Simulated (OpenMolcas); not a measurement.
# A workflow on C

We compute a series of 9 runs (ROHF/6-31G*, CASSCF(4,4)/6-31G*, CASPT2(4,4)/6-31G*, CASPT2[IPEA 0](4,4)/6-31G*, SC-NEVPT2(4,4)/6-31G*, PC-NEVPT2(4,4)/6-31G*, MC-PDFT[tPBE](4,4)/6-31G*, MC-PDFT[ftPBE](4,4)/6-31G*, and more) of C. 

The calculation is run with OpenMolcas 26.06.

52 further runs of the same task are left out: 1 that didn't finish, 51 set aside as unsound or not needed.

## (1) A single-point energy at ROHF/6-31G(d) (spherical functions) (run 1)

File step1.input:

```
>>> EXPORT MOLCAS_PRINT=2

&GATEWAY
 BasLib = $CurrDir
 Coord
 1
 angstrom
 C        0.000000       0.000000       0.000000
 Basis = 6-31Gs
 Group = NoSym

&SEWARD

&SCF
 UHF
 Spin = 3
 PrOrbitals = 1 2

&RASSCF
 FileOrb = $Project.UnaOrb
 Spin = 3
 Nactel = 2 0 0
 Inactive = 2
 Ras2 = 2
 OutOrbitals = Canonical
 OrbListing = Nothing
```

The basis set 6-31G* is read from a file made from the Basis Set Exchange's data (not shown).

Started as:

```sh
$ export MOLCAS_MEM=1860
$ pymolcas step1.input > step1.log
```

Log:

```text
--- Start Module: gateway ---

                                              &GATEWAY

                       available to each process: 1.9 GB of memory, 1 thread

 Basis Set     1 Label: C.6-31GS
 Basis set is read from library:.
 basistype.tbl is not found

++    Symmetry information:
      ---------------------

                    Character Table for C1

                             E
                    a        1  x, y, xy, Rz, z, xz, Ry, yz, Rx, I
--

++    Basis set information:
      ----------------------

      Basis set label: C.6-31GS.........

      Electronic valence basis set:
      ------------------
      Associated Effective Charge   6.000000 au
      Associated Actual Charge      6.000000 au
      Nuclear Model: Point charge

      Shell  nPrim  nBasis  Cartesian Spherical Contaminant
         s      10       3        X
         p       4       2        X
         d       1       1                 X
--

++    Molecular structure info:
      -------------------------

                    ************************************************
                    **** Cartesian Coordinates / bohr, angstrom ****
                    ************************************************

     Center  Label                x              y              z                     x              y              z
        1      C1               0.000000       0.000000       0.000000              0.000000       0.000000       0.000000
--

            Nuclear Potential Energy              0.00000000 au

--- Stop Module: gateway /rc=_RC_ALL_IS_WELL_ ---

--- Start Module: seward ---

                                              &SEWARD

                       available to each process: 1.9 GB of memory, 1 thread

               SEWARD will generate:
                  Multipole Moment integrals up to order  2
                  Kinetic Energy integrals
                  Nuclear Attraction integrals (point charge)
                  One-Electron Hamiltonian integrals
                  Velocity integrals
                  Orbital angular momentum around (  0.0000   0.0000   0.0000 )
                  Velocity quadrupole around (  0.0000   0.0000   0.0000 )
                  Two-Electron Repulsion integrals

                   Integrals are discarded if absolute value <: 1.00E-14
                   Integral cutoff threshold is set to       <: 1.00E-16

            Nuclear Potential Energy              0.00000000 au

      Basis set specifications :
      Symmetry species         a
      Basis functions           14

--- Stop Module: seward /rc=_RC_ALL_IS_WELL_ ---

--- Start Module: scf ---

                                                &SCF

                       available to each process: 1.9 GB of memory, 1 thread

++    Input section:
      --------------

      Header of the integral files:

      Cartesian coordinates in angstrom:
      -----------------------------------------------------
      No.  Label        X            Y            Z
      -----------------------------------------------------
       1   C1         0.00000000   0.00000000   0.00000000
      -----------------------------------------------------
      Nuclear repulsion energy =    0.00000000
--

++    Orbital specifications:
      -----------------------

      Symmetry species               1
                                     a
      Frozen orbitals                0
      Start temperature = 0.500
      End temperature   = 0.010
      Temperature Factor= 0.460
      Deleted orbitals               0
      Total number of orbitals      14
      Number of basis functions     14
--

      Molecular charge                           0.000

++    Optimization specifications:
      ----------------------------

      SCF Algorithm: Conventional USCF
      D(i)-D(i-1) density differences are used
      Number of density matrices in core                 5
      Maximum number of NDDO SCF iterations            400
      Maximum number of HF SCF iterations              400
      Threshold for SCF energy change             1.00E-09
      Threshold for density matrix                1.00E-04
      Threshold for Fock matrix                   1.50E-04
      Threshold for linear dependence             1.00E-09
      Threshold at which DIIS is turned on        1.50E-01
      Maximum depth in the DIIS procedure                5
      Maximum depth in the BFGS Hessian update          30
      Threshold at which QNR/C2DIIS is turned on  7.50E-02
      Threshold for Norm(delta) (QNR/C2DIIS)      1.00E-03
      All orbitals punched on: UHFORB
--

      Input vectors read from INPORB
      Orbital file label: *Guess orbitals

++ Convergence information
                               UHF SCF        iterations: Energy and convergence statistics

Iter     Tot. SCF        One-elec.       Two-elec.     Energy      Max Dij or  Max Fij      DNorm      TNorm      AccCon     Time
         Energy          Energy          Energy        Change      Delta Norm                                                in Sec.
   1   -37.022922739   -50.417710231    13.394787492   0.00E+00    1.01E-01*   1.62E-01*    2.69E+00   1.51E+01   None         0.
   2   -37.060803583   -49.675544142    12.614740560  -3.79E-02*   5.10E-02*   4.36E-02*    5.10E-01   1.47E+01   EDIIS        0.
   3   -37.389481797   -50.246288217    12.856806419  -3.29E-01*   2.34E-02*   2.63E-02*    5.38E-01   1.49E+01   EDIIS        0.
[... 10 lines of this table left out ...]
  14   -37.680207440   -50.465416992    12.785209552  -2.53E-03*   1.94E-02*   1.10E-02*    8.85E-02   1.50E+01   EDIIS        0.

       Fermi aufbau procedure completed!
      nOcc(alpha)=    4
      nOcc(beta) =    2

[... 7 lines left out ...]
       Convergence after  20 Iterations
[... 3 lines left out ...]
 *                                             SCF/KS-DFT Program, Final results                                             *
 *                                                       Final Results                                                       *
[... 94 lines left out ...]
      Title: Natural orbitals
[... 27 lines left out ...]
      Dipole Moment (debye):
[... 31 lines left out ...]
      Nuclear repulsion energy =    0.00000000
[... 15 lines left out ...]
++    Orbital specifications:
      -----------------------

      Symmetry species                           1
                                                 a
      Frozen orbitals                            0
      Inactive orbitals                          2
      Active orbitals                            2
      RAS1 orbitals                              0
      RAS2 orbitals                              2
      RAS3 orbitals                              0
      Secondary orbitals                        10
      Deleted orbitals                           0
      Number of basis functions                 14
--

++    CI expansion specifications:
      ----------------------------

      Number of CSFs                             1
      Number of determinants                     1
      Number of root(s) required                 1
      Root chosen for geometry opt.              1
      CI root used                               1

      highest root included in the CI            1
      max. size of the explicit Hamiltonian      1
--

++    Optimization specifications:
      ----------------------------

      RASSCF algorithm: Conventional
      Maximum number of macro iterations       200
      Maximum number of SX iterations          100
      Threshold for RASSCF energy            1.000E-08
      Threshold for max MO rotation          1.000E-01
      Threshold for max BLB element          1.000E-04
      Level shift parameter                  5.000E-01
      Make Quasi-Newton update
--

      The MO-coefficients are taken from the file:
      step1.UnaOrb
      Title:UHF natural orbitals

      Total molecular charge    0.00

      ************************************************************************************************************************
      *                                            Wave function control section                                             *
      ************************************************************************************************************************

                                         RASSCF iterations: Energy and convergence statistics
                                         ----------------------------------------------------

          iter iter root      energy       change     param      element    value   shift minimum  type update hh:mm:ss
 Nr of preliminary CI iterations:   1
        1   1    5    1   -37.67684871    0.00E+00   3.08E-03    2   5 1 -4.64E-03*  0.31   0.00    SX    NO    0:00:00
        2   1    5    1   -37.67687970   -3.10E-05*  9.94E-04    2   5 1 -1.97E-03*  0.31   0.00    SX    NO    0:00:00
        3   1    5    1   -37.67688408   -4.39E-06*  3.94E-04    2   5 1 -7.89E-04*  0.31   0.00    SX    NO    0:00:00
        4   1    5    1   -37.67688487   -7.83E-07*  1.68E-04    2   5 1 -3.18E-04*  0.31   0.00    SX    NO    0:00:00
        5   1    4    1   -37.67688501   -1.45E-07*  1.28E-04    2   6 1  1.43E-04*  0.31   1.76    LS   YES    0:00:00
        6   1    4    1   -37.67688504   -3.33E-08*  4.52E-06    2   6 1  1.28E-05   0.31   1.00    QN   YES    0:00:00
        7   1    3    1   -37.67688504   -1.05E-10   2.78E-06    2   5 1  3.19E-06   0.31   1.44    QN   YES    0:00:00
      Convergence after  7 iterations
        8   1    3    1   -37.67688504   -1.46E-11   2.78E-06    2   6 1 -8.07E-07   0.31   1.44    QN   YES    0:00:00

      ************************************************************************************************************************
                                                      Wave function printout:
                       occupation of active orbitals, and spin coupling of open shells (u,d: Spin up or down)
      ************************************************************************************************************************

      Note: transformation to natural orbitals
      has been made, which may change the order of the CSFs.

      printout of CI-coefficients larger than  0.05 for root  1
      energy=     -37.676885
      conf/sym  11     Coeff  Weight
             1  uu   1.00000 1.00000

      Natural orbitals and occupation numbers for root  1
      sym 1:   1.000000   1.000000

      ************************************************************************************************************************
      *                                                    Final results                                                     *
      ************************************************************************************************************************

++    Final optimization conditions:
      ------------------------------

      Average CI energy                             -37.67688504
      RASSCF energy for state  1                    -37.67688504
      Super-CI energy                                -0.00000000
      RASSCF energy change                           -0.00000000
      Max change in MO coefficients              -3.117E-06
      Max non-diagonal density matrix element     2.783E-06
      Maximum BLB matrix element                 -8.072E-07
      (orbital pair   2,   6 in symmetry   1)
      Norm of electronic gradient            1.059E-06
--

      Final state energy(ies):
      ------------------------

::    RASSCF root number  1 Total energy:    -37.67688504
      Von Neumann Entropy (Root   1) =  1.00000

      Mulliken population analysis for root number:  1
      -----------------------------------------------

++    Molecular charges:
      ------------------

      Mulliken charges per centre
      ---------------------------

                C1
      Total    6.0000

      N-E     -0.0000

      Total electronic charge=    6.000000

      Total            charge=   -0.000000
--

      Expectation values of various properties for root number:  1
      -----------------------------------------------------------

++    Molecular properties:
      ---------------------

      Charge (e):
                      =   -0.0000
      Dipole Moment (debye):
      Origin of the operator (angstrom)=    0.0000    0.0000    0.0000
                   X=  1.1630E-13               Y=  9.0913E-14               Z= -4.9633E-15           Total=  1.4770E-13
      Quadrupole Moment (debye*angstrom):
      Origin of the operator (angstrom)=    0.0000    0.0000    0.0000
                  XX= -6.5293E+00              XY=  5.2780E-05              XZ=  1.2649E-03              YY= -6.5261E+00
                  YZ=  7.8711E-02              ZZ= -4.6454E+00
      In traceless form (debye*angstrom)
                  XX= -9.4361E-01              XY=  7.9170E-05              XZ=  1.8974E-03              YY= -9.3868E-01
                  YZ=  1.1807E-01              ZZ=  1.8823E+00
--

      Mulliken spin population analysis for root number:  1
      ---------------------------------------------------

++    Molecular charges:
      ------------------

      Mulliken spin population per centre
      ---------------------------

                C1
      Total    2.0000

      Total electronic spin=    2.000000
--

      Canonical orbitals are written to the RASORB file
      Natural orbitals for root   1 are written to the RASORB.1 file
      Spin density orbitals for root   1 are written to the SPDORB.1 file

--- Stop Module: rasscf /rc=_RC_ALL_IS_WELL_ ---

.##################.
.# Happy landing! #.
.##################.

    Timing: Wall=3.30 User=2.73 System=0.56
```

It took 3.9 s on 1 thread of Intel Xeon Platinum 8259CL at 2.50GHz (Skylake/Cascade Lake), shared host; peak memory 0.37 GiB.

## (2) The C atom: a single-point energy at CASSCF(4,4)/6-31G(d) (spherical functions) (run 2)

File step2.input:

```
* C CASSCF

&GATEWAY
 BasLib = $CurrDir
 Coord
 1
 angstrom
 C        0.000000       0.000000       0.000000
 Basis = 6-31Gs
 Group = NoSym

&SEWARD

&RASSCF
 FileOrb = $CurrDir/step1.RasOrb
 Spin = 3
 Nactel = 4 0 0
 Inactive = 1
 Ras2 = 4
 OrbListing = Nothing
```

The basis set 6-31G* is read from a file made from the Basis Set Exchange's data (not shown).

Run the same way, it converges to -37.69576 Eh (log not shown).

Runs 3 to 8 aren't shown in full; the table further down has their settings and results.

## (3) The C atom: the energy at MRCI(4,4)/6-31G(d) (spherical functions) (run 9)

File step9.inp:

```
* C MRCI
>>> EXPORT MOLCAS_PRINT=2

&GATEWAY
 BasLib=$CurrDir
 Coord
 1
 angstrom
 C        0.000000       0.000000       0.000000
 Basis=6-31Gs
 Group=NoSym

&SEWARD

&RASSCF
 FileOrb=$CurrDir/step2.RasOrb
 Spin=3
 Nactel=4 0 0
 Inactive=1
 Ras2=4
 OrbListing=Nothing

&MOTRA
 LumOrb
 Frozen=1

&GUGA
 Electrons=4
 Spin=3
 Inactive=0
 Active=4
 CIAll=1

&MRCI
 SDCI
```

The basis set 6-31G* is read from a file made from the Basis Set Exchange's data (not shown).

Run the same way, it converges to -37.75131 Eh (log not shown).

## (4) The series

| run | level | active rule | inactive | energy (Eh) | dipole moment (D) of the reference | wall time |
| --- | --- | --- | --- | --- | --- | --- |
| 1 | ROHF/6-31G* (spherical functions) | – | – | -37.676885 | 0.00 | 3.9 s |
| 2 | CASSCF(4,4)/6-31G* (spherical functions) | full valence | 1 | -37.695762 | 0.00 | 2.5 s |
| 3 | CASPT2(4,4)/6-31G* (spherical functions) | full valence | 1 | -37.740606 | 0.00 | 2.8 s |
| 4 | CASPT2[IPEA 0](4,4)/6-31G* (spherical functions) | full valence | 1 | -37.744712 | 0.00 | 2.4 s |
| 5 | SC-NEVPT2(4,4)/6-31G* (spherical functions) | full valence | 1 | -37.739409 | 0.00 | 2.9 s |
| 6 | PC-NEVPT2(4,4)/6-31G* (spherical functions) | full valence | 1 | -37.739468 | 0.00 | 2.5 s |
| 7 | MC-PDFT[tPBE](4,4)/6-31G* (spherical functions) | full valence | 1 | -37.781122 | 0.00 | 2.4 s |
| 8 | MC-PDFT[ftPBE](4,4)/6-31G* (spherical functions) | full valence | 1 | -37.792525 | 0.00 | 3.3 s |
| 9 | MRCI(4,4)/6-31G* (spherical functions) | full valence | 1 | -37.751312 | 0.00 | 2.8 s |

## (5) Results

```
                                     quantity         value
                  C atom, run 9: total energy  -37.75131 Eh
C atom, run 9: dipole moment (CASSCF density)        0.00 D
```

Below the ROHF energy at the same shape and in the same basis (6-31G*): CASSCF(4,4) -18.9 mEh; CASPT2(4,4) -63.7 mEh; CASPT2[IPEA 0](4,4) -67.8 mEh; SC-NEVPT2(4,4) -62.5 mEh; PC-NEVPT2(4,4) -62.6 mEh; MRCI(4,4) -74.4 mEh. Active-space methods hold only the correlation inside their space unless a perturbation or CI step follows. All runs together took 26 s, the longest 3.9 s.
